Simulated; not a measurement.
**Alloy of GaAs and GaN (2 of 32 As sites exchanged), 64 atoms**

Wanted: the relaxed alloy cell and its gap (PBEsol and HSE06).

All numbers are computed with an electronic-structure code (PAW, plane waves).

## Step 1: Starting point

64 atoms (32 Ga, 30 As, 2 N); a = 11.181 Å, b = 11.181 Å, c = 11.181 Å, α = 90.00°, β = 90.00°, γ = 90.00°. All atoms were shaken off their sites by about 0.02 Å along each axis.

Plan of the steps: (2) PBEsol cell relaxation at the single k point (¼, ¼, ¼), on 1 × NVIDIA GB300 Max-Q with 8 threads of Arm Neoverse-V2; (3) HSE06 single point at the single k point (¼, ¼, ¼), on 1 × NVIDIA GB300 Max-Q with 8 threads of Arm Neoverse-V2.

## Step 2: PBEsol relaxation of the cell and the positions

File in.yaml:

```yaml
crystal:
  lattice:
    - [11.180575, 0.000000, 0.000000]
    - [0.000000, 11.180575, 0.000000]
    - [0.000000, 0.000000, 11.180575]
  atoms:
    - { symbol: Ga, position: [0.000202, 0.000452, 0.998626] }
    - { symbol: Ga, position: [0.998040, 0.998309, 0.497824] }
    - { symbol: Ga, position: [0.998063, 0.500266, 0.998021] }
    - { symbol: Ga, position: [0.999079, 0.501397, 0.499960] }
    - { symbol: Ga, position: [0.500064, 0.998202, 0.000636] }
    - { symbol: Ga, position: [0.498228, 0.997050, 0.501210] }
    - { symbol: Ga, position: [0.501660, 0.500034, 0.000601] }
    - { symbol: Ga, position: [0.499932, 0.500234, 0.497051] }
    - { symbol: Ga, position: [0.253159, 0.248319, 0.998894] }
    - { symbol: Ga, position: [0.252123, 0.246509, 0.499818] }
    - { symbol: Ga, position: [0.253228, 0.750013, 0.000152] }
    - { symbol: Ga, position: [0.248604, 0.749316, 0.500532] }
    - { symbol: Ga, position: [0.749758, 0.249428, 0.000401] }
    - { symbol: Ga, position: [0.749353, 0.250824, 0.499514] }
    - { symbol: Ga, position: [0.746210, 0.751590, 0.999269] }
    - { symbol: Ga, position: [0.746391, 0.750142, 0.501861] }
    - { symbol: Ga, position: [0.250705, 0.000169, 0.250306] }
    - { symbol: Ga, position: [0.247979, 0.999821, 0.749646] }
    - { symbol: Ga, position: [0.244995, 0.497752, 0.251038] }
    - { symbol: Ga, position: [0.251287, 0.499332, 0.751584] }
    - { symbol: Ga, position: [0.749190, 0.004765, 0.248986] }
    - { symbol: Ga, position: [0.748617, 0.999512, 0.749464] }
    - { symbol: Ga, position: [0.750520, 0.497913, 0.249512] }
    - { symbol: Ga, position: [0.751211, 0.499570, 0.752624] }
    - { symbol: Ga, position: [0.003478, 0.248998, 0.249999] }
    - { symbol: Ga, position: [0.999438, 0.249320, 0.751066] }
    - { symbol: Ga, position: [0.000226, 0.751257, 0.250181] }
    - { symbol: Ga, position: [0.003232, 0.751537, 0.749321] }
    - { symbol: Ga, position: [0.499760, 0.250942, 0.250211] }
    - { symbol: Ga, position: [0.501273, 0.250220, 0.750035] }
    - { symbol: Ga, position: [0.499687, 0.750800, 0.252370] }
    - { symbol: Ga, position: [0.502766, 0.752664, 0.746491] }
    - { symbol: As, position: [0.123865, 0.126622, 0.124542] }
    - { symbol: As, position: [0.121349, 0.125366, 0.625078] }
    - { symbol: As, position: [0.126320, 0.623980, 0.627966] }
    - { symbol: As, position: [0.627646, 0.123868, 0.124955] }
    - { symbol: As, position: [0.622168, 0.124724, 0.623495] }
    - { symbol: As, position: [0.626657, 0.625452, 0.126100] }
    - { symbol: As, position: [0.625357, 0.624444, 0.624404] }
    - { symbol: As, position: [0.374003, 0.373700, 0.123225] }
    - { symbol: As, position: [0.374922, 0.374665, 0.627298] }
    - { symbol: As, position: [0.372777, 0.871792, 0.127052] }
    - { symbol: As, position: [0.873630, 0.374736, 0.127103] }
    - { symbol: As, position: [0.873932, 0.377148, 0.625124] }
    - { symbol: As, position: [0.874103, 0.872957, 0.123362] }
    - { symbol: As, position: [0.875456, 0.872499, 0.628311] }
    - { symbol: As, position: [0.375374, 0.126955, 0.376250] }
    - { symbol: As, position: [0.373160, 0.125605, 0.876078] }
    - { symbol: As, position: [0.375659, 0.624896, 0.375248] }
    - { symbol: As, position: [0.373879, 0.625825, 0.876366] }
    - { symbol: As, position: [0.876080, 0.122689, 0.377654] }
    - { symbol: As, position: [0.874594, 0.126493, 0.876532] }
    - { symbol: As, position: [0.874566, 0.626671, 0.374266] }
    - { symbol: As, position: [0.875669, 0.626405, 0.874281] }
    - { symbol: As, position: [0.129265, 0.371223, 0.375488] }
    - { symbol: As, position: [0.126831, 0.376322, 0.877051] }
    - { symbol: As, position: [0.123848, 0.877227, 0.375513] }
    - { symbol: As, position: [0.124950, 0.876110, 0.873666] }
    - { symbol: As, position: [0.622803, 0.374594, 0.377147] }
    - { symbol: As, position: [0.624997, 0.373627, 0.873961] }
    - { symbol: As, position: [0.625997, 0.876508, 0.372185] }
    - { symbol: As, position: [0.625404, 0.873752, 0.873129] }
    - { symbol: N, position: [0.123533, 0.626481, 0.122706] }
    - { symbol: N, position: [0.373629, 0.876589, 0.625086] }
  symmetry: { detect: false }
kpoints:
  mp_grid: { grid: [1, 1, 1], shift: [0.25, 0.25, 0.25] }
hamiltonian:
  xc: pbesol
scf:
  occupations: { method: fermi_dirac, width: 0.01 }
relax:
  f_tol: 0.03
  max_steps: 80
  escape_saddle: false
  adjacent_minimum: "off"
  cell: { fix: [shape] }
output:
  forces: true
  eigenvalues: true
  populations: true
```

Started as:

```bash
dft run in.yaml --threads 8 --pin off --max-ram 118750MiB --runs-dir r --events-out ev --progress --plain --backend cuda --devices 0,
```

From the report of the run (the log itself wasn't saved):

```
                           item             value
                    plane waves             27201
                       k points                 1
                          bands               526
                      electrons               876
SCF iterations of the last step                 5
               free energy (eV)      -264948.5563
        E at zero smearing (eV)      -264948.5563
              Fermi energy (eV)             8.515
           largest force (eV/Å)  0.034 on atom 50
                 pressure (GPa)              0.03
```

Wall time 11 s (1 × NVIDIA GB300 Max-Q with 8 threads of Arm Neoverse-V2, shared host); peak host memory 2.2 GiB.

The walk (solves on a freshly chosen basis count as rows, and their energies jump a little):

```
accepted step  energy change (eV)  largest force component (eV/Å)  SCF cycles  pressure (GPa)
            1               0.000                           1.806          10            0.89
            2              -3.136                           1.044           9            0.04
            3              -4.338                           0.411           8           -0.55
            4              -4.524                           0.049           6           -0.15
            5              -4.530                           0.025           7            0.02
            6              -4.527                           0.025           5            0.03
```

Largest shifts, less the median shift:

```
atom  shift (Å)      dx      dy      dz
 Ga3      0.420   0.250   0.226   0.251
Ga11      0.383  -0.249  -0.212   0.199
Ga12      0.383   0.236   0.228   0.197
Ga18      0.380   0.235  -0.238  -0.180
Ga27      0.374   0.244  -0.214  -0.187
Ga19      0.366  -0.145   0.272  -0.197
Ga32      0.358  -0.271   0.183  -0.145
 Ga6      0.343  -0.198  -0.184   0.212
```

|  | before | after | change |
| --- | --- | --- | --- |
| a (Å) | 11.181 | 11.166 | -0.13 % |
| b (Å) | 11.181 | 11.166 | -0.13 % |
| c (Å) | 11.181 | 11.166 | -0.13 % |
| volume (Å³/atom) | 21.838 | 21.752 | -0.40 % |

Bonds in the relaxed cell, counted within a distance cut:

```
 pair  count  mean (Å)  spread (Å)  least   most
As–Ga    120     2.447       0.029  2.414  2.523
 Ga–N      8     2.046       0.002  2.044  2.050
```

Spacing of the frontier levels at the single k point (¼, ¼, ¼): 0.96 eV (8.031 to 8.995 eV).

## Step 3: HSE06 single point

File in.yaml:

```yaml
crystal:
  lattice:
    - [11.165829, 0.000000, 0.000000]
    - [0.000000, 11.165829, 0.000000]
    - [0.000000, 0.000000, 11.165829]
  atoms:
    - { symbol: Ga, position: [0.003256, 0.998599, 0.996887] }
    - { symbol: Ga, position: [0.000534, 0.996520, 0.497408] }
    - { symbol: Ga, position: [0.019866, 0.519968, 0.020489] }
    - { symbol: Ga, position: [0.002782, 0.502890, 0.499574] }
    - { symbol: Ga, position: [0.496914, 0.996981, 0.998925] }
    - { symbol: Ga, position: [0.479975, 0.980042, 0.520212] }
    - { symbol: Ga, position: [0.498517, 0.503392, 0.996884] }
    - { symbol: Ga, position: [0.496446, 0.500621, 0.497427] }
    - { symbol: Ga, position: [0.249781, 0.247781, 0.997224] }
    - { symbol: Ga, position: [0.249554, 0.251588, 0.496996] }
    - { symbol: Ga, position: [0.230396, 0.730485, 0.017974] }
    - { symbol: Ga, position: [0.269145, 0.769220, 0.518200] }
    - { symbol: Ga, position: [0.753308, 0.253434, 0.001003] }
    - { symbol: Ga, position: [0.746742, 0.246830, 0.500334] }
    - { symbol: Ga, position: [0.747711, 0.749861, 0.997220] }
    - { symbol: Ga, position: [0.751505, 0.749650, 0.496998] }
    - { symbol: Ga, position: [0.250126, 0.999060, 0.250877] }
    - { symbol: Ga, position: [0.268466, 0.978013, 0.733507] }
    - { symbol: Ga, position: [0.231454, 0.521573, 0.233437] }
    - { symbol: Ga, position: [0.250265, 0.500512, 0.750836] }
    - { symbol: Ga, position: [0.749827, 0.996936, 0.252623] }
    - { symbol: Ga, position: [0.748728, 0.000445, 0.750449] }
    - { symbol: Ga, position: [0.750757, 0.500196, 0.250407] }
    - { symbol: Ga, position: [0.750188, 0.503528, 0.752619] }
    - { symbol: Ga, position: [0.000112, 0.250821, 0.250369] }
    - { symbol: Ga, position: [0.003462, 0.250260, 0.752616] }
    - { symbol: Ga, position: [0.021481, 0.731559, 0.233446] }
    - { symbol: Ga, position: [0.000440, 0.750346, 0.750801] }
    - { symbol: Ga, position: [0.496788, 0.249937, 0.252613] }
    - { symbol: Ga, position: [0.500317, 0.248772, 0.750421] }
    - { symbol: Ga, position: [0.498960, 0.750189, 0.250864] }
    - { symbol: Ga, position: [0.477897, 0.768549, 0.733522] }
    - { symbol: As, position: [0.125125, 0.124324, 0.125145] }
    - { symbol: As, position: [0.130768, 0.118291, 0.624883] }
    - { symbol: As, position: [0.131310, 0.631374, 0.625109] }
    - { symbol: As, position: [0.624392, 0.124530, 0.124977] }
    - { symbol: As, position: [0.618357, 0.118415, 0.624053] }
    - { symbol: As, position: [0.624265, 0.625204, 0.125160] }
    - { symbol: As, position: [0.618208, 0.630852, 0.624902] }
    - { symbol: As, position: [0.368855, 0.381287, 0.124540] }
    - { symbol: As, position: [0.374388, 0.374574, 0.625214] }
    - { symbol: As, position: [0.368479, 0.868560, 0.123765] }
    - { symbol: As, position: [0.881766, 0.381846, 0.125371] }
    - { symbol: As, position: [0.875229, 0.375304, 0.625099] }
    - { symbol: As, position: [0.881176, 0.868951, 0.124557] }
    - { symbol: As, position: [0.874482, 0.874498, 0.625207] }
    - { symbol: As, position: [0.375135, 0.118496, 0.381162] }
    - { symbol: As, position: [0.373155, 0.118695, 0.869064] }
    - { symbol: As, position: [0.368740, 0.630603, 0.375956] }
    - { symbol: As, position: [0.368760, 0.631529, 0.875516] }
    - { symbol: As, position: [0.875202, 0.124394, 0.375040] }
    - { symbol: As, position: [0.875578, 0.124903, 0.875156] }
    - { symbol: As, position: [0.881259, 0.626074, 0.369103] }
    - { symbol: As, position: [0.881553, 0.625186, 0.881357] }
    - { symbol: As, position: [0.125948, 0.381354, 0.369102] }
    - { symbol: As, position: [0.125090, 0.381627, 0.881372] }
    - { symbol: As, position: [0.130533, 0.868834, 0.375954] }
    - { symbol: As, position: [0.131432, 0.868835, 0.875516] }
    - { symbol: As, position: [0.624300, 0.375279, 0.375031] }
    - { symbol: As, position: [0.624775, 0.375664, 0.875137] }
    - { symbol: As, position: [0.618414, 0.875220, 0.381147] }
    - { symbol: As, position: [0.618618, 0.873234, 0.869061] }
    - { symbol: N, position: [0.125688, 0.625780, 0.126028] }
    - { symbol: N, position: [0.374203, 0.874307, 0.625982] }
  symmetry: { detect: false }
kpoints:
  mp_grid: { grid: [1, 1, 1], shift: [0.25, 0.25, 0.25] }
hamiltonian:
  xc: hse06
scf:
  occupations: { method: fermi_dirac, width: 0.01 }
output:
  forces: true
  eigenvalues: true
  populations: true
  eigenstates: { kpoints: [[0.25, 0.25, 0.25]], e_range: [-6.0, 6.0], localisation: true }
```

Started as:

```bash
dft run in.yaml --threads 8 --pin off --max-ram 118750MiB --runs-dir r --events-out ev --progress --plain --backend cuda --devices 0,
```

Only the run's report was kept, not its log:

```
                   item             value
            plane waves             27201
               k points                 1
                  bands               526
              electrons               876
         SCF iterations                22
   outer exchange loops                 2
       free energy (eV)      -267581.6981
E at zero smearing (eV)      -267581.6981
      Fermi energy (eV)             8.613
   largest force (eV/Å)  0.036 on atom 57
```

It took 62 s on 1 × NVIDIA GB300 Max-Q with 8 threads of Arm Neoverse-V2, shared host; peak host memory 5.3 GiB.

The program warns that the k points sampled are too few to trust the gap.

Spacing of the frontier levels at the single k point (¼, ¼, ¼): 1.78 eV (7.720 to 9.503 eV).

Frontier states and how far they spread:

```
level (eV)  spin  filling  atoms sharing it  main element  its share  largest atom
     -0.58  both     2.00              38.2            As       0.68             –
     -0.55  both     2.00              45.0            As       0.68             –
     -0.40  both     2.00              45.3            As       0.69             –
     -0.01  both     2.00              47.6            As       0.71             –
      0.00  both     2.00              46.3            As       0.71             –
      1.78  both     0.00              36.7            Ga       0.53             –
      2.35  both     0.00              38.3            Ga       0.52             –
```

Forces by HSE06 reach 0.04 eV/Å at most on these atoms (on As57).

## Step 4: Summary of results

| level | time | top filled to lowest empty (eV) |
| --- | --- | --- |
| PBEsol, relaxation | 11 s (GPU) | 0.96 |
| HSE06 | 62 s (GPU) | 1.78 |

```
     quantity                                                                         value
   relaxation                                              6 recorded steps, 4.53 eV gained
largest shift                                                                  0.42 Å (Ga3)
 relaxed cell  a = 11.166 Å, b = 11.166 Å, c = 11.166 Å, α = 90.00°, β = 90.00°, γ = 90.00°
   mean bonds                                                     As–Ga 2.447, Ga–N 2.046 Å
```

Relaxation gains 4.53 eV, with shifts up to 0.42 Å (Ga3), while the volume changes by -0.4 %. The mean lengths of the listed bonds run from Ga–N 2.05 Å to As–Ga 2.45 Å. At the same k points, PBEsol gives a spacing 0.82 eV smaller than the 1.78 eV of HSE06. Spin–orbit coupling is left out, which matters for the band edges of the heavier elements here. With one k point the spacing samples only the states that fold onto it, so it can exceed the gap over the zone.
